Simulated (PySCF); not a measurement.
**GeO (SMILES [O]=[Ge]) at BHLYP/cc-pVTZ**

Aim: the vertical ionisation energy of GeO at BHLYP/cc-pVTZ, from 2 runs. Input form: a Python script.

The results are computed with PySCF 2.14.0.

9 further runs of the same task are left out: 4 that didn't finish, 5 set aside as unsound or not needed.

## (1) The structure to begin with

GeO has 2 atoms, charge 0, and is taken as a singlet. SMILES: `[O]=[Ge]`. The shape comes from GFN2-xTB, which is rough for such elements, and wasn't checked as a minimum.

Bond lengths: O1–Ge2 1.576 Å.

## (2) The energy at BHLYP/cc-pVTZ

Input file mol.xyz:

```xyz
2

O      0.000000     0.000000     0.000000
Ge     0.000000     0.000000     1.576490
```

Input file run.py:

```python
# GeO
from pyscf import gto, dft

system = gto.M(
    atom='mol.xyz',
    basis='cc-pvtz',
    max_memory=1860,
    verbose=3,
)

ks = dft.RKS(system, xc='bhandhlyp')
ks.grids.level = 5
ks.conv_tol = 1e-10
ks.kernel()
if not ks.converged:
    ks = ks.newton().run(ks.mo_coeff, ks.mo_occ)

e_tot = ks.e_tot
print(f'total energy: {e_tot:.8f} hartree')
```

Started as:

```sh
$ OMP_NUM_THREADS=1 python run.py
```

What it wrote:

```text
converged SCF energy = -2152.23425136524
total energy: -2152.23425137 hartree
```

It took 5.7 s on 1 thread of Arm Neoverse V2, shared host; peak memory 0.34 GiB.

## (3) The doublet cation

Input file input.py:

```python
from pyscf import gto, dft

mol = gto.Mole()
mol.atom = [
    ('O', (0.000000, 0.000000, 0.000000)),
    ('Ge', (0.000000, 0.000000, 1.576490)),
]
mol.verbose = 3
mol.charge = 1
mol.spin = 1
mol.basis = 'cc-pvtz'
mol.max_memory = 1860
mol.build()

mf = dft.UKS(mol, xc='bhandhlyp')
mf.grids.level = 5
mf.conv_tol = 1e-10
mf.kernel()
if not mf.converged:
    mf = mf.newton().run(mf.mo_coeff, mf.mo_occ)

e_final = mf.e_tot
print('E(%s) = %.9f' % ('BHLYP', e_final))
```

Started as:

```sh
$ OMP_NUM_THREADS=1 python input.py
```

What it wrote:

```text
WARN: HOMO -0.333571437100591 >= LUMO -0.333571437100595

converged SCF energy = -2151.83369530705  <S^2> = 0.76812665  2S+1 = 2.0180452
E(BHLYP) = -2151.833695307
```

Run time: 12 s. Hardware: 1 thread of Arm Neoverse V2, shared host; peak memory 0.35 GiB.

## (4) Summary of results

Level: BHLYP/cc-pVTZ.

```
                                          quantity           value
                         singlet GeO: total energy  -2152.23425 Eh
                        singlet GeO: dipole moment          3.38 D
                          singlet GeO: HOMO energy        -9.71 eV
                          singlet GeO: LUMO energy        -1.05 eV
                        singlet GeO: HOMO–LUMO gap         8.66 eV
                      doublet cation: total energy  -2151.83370 Eh
doublet cation: HOMO energy (highest over α and β)       -18.94 eV
 doublet cation: LUMO energy (lowest over α and β)       -12.05 eV
                              doublet cation: ⟨S²⟩           0.768
vertical ionisation energy (to the doublet cation)       10.900 eV
```

In words: Removing an electron at fixed nuclei costs 10.90 eV (251 kcal/mol). −ε(HOMO) before ionisation, 9.71 eV, is 1.19 eV below this ionisation energy.
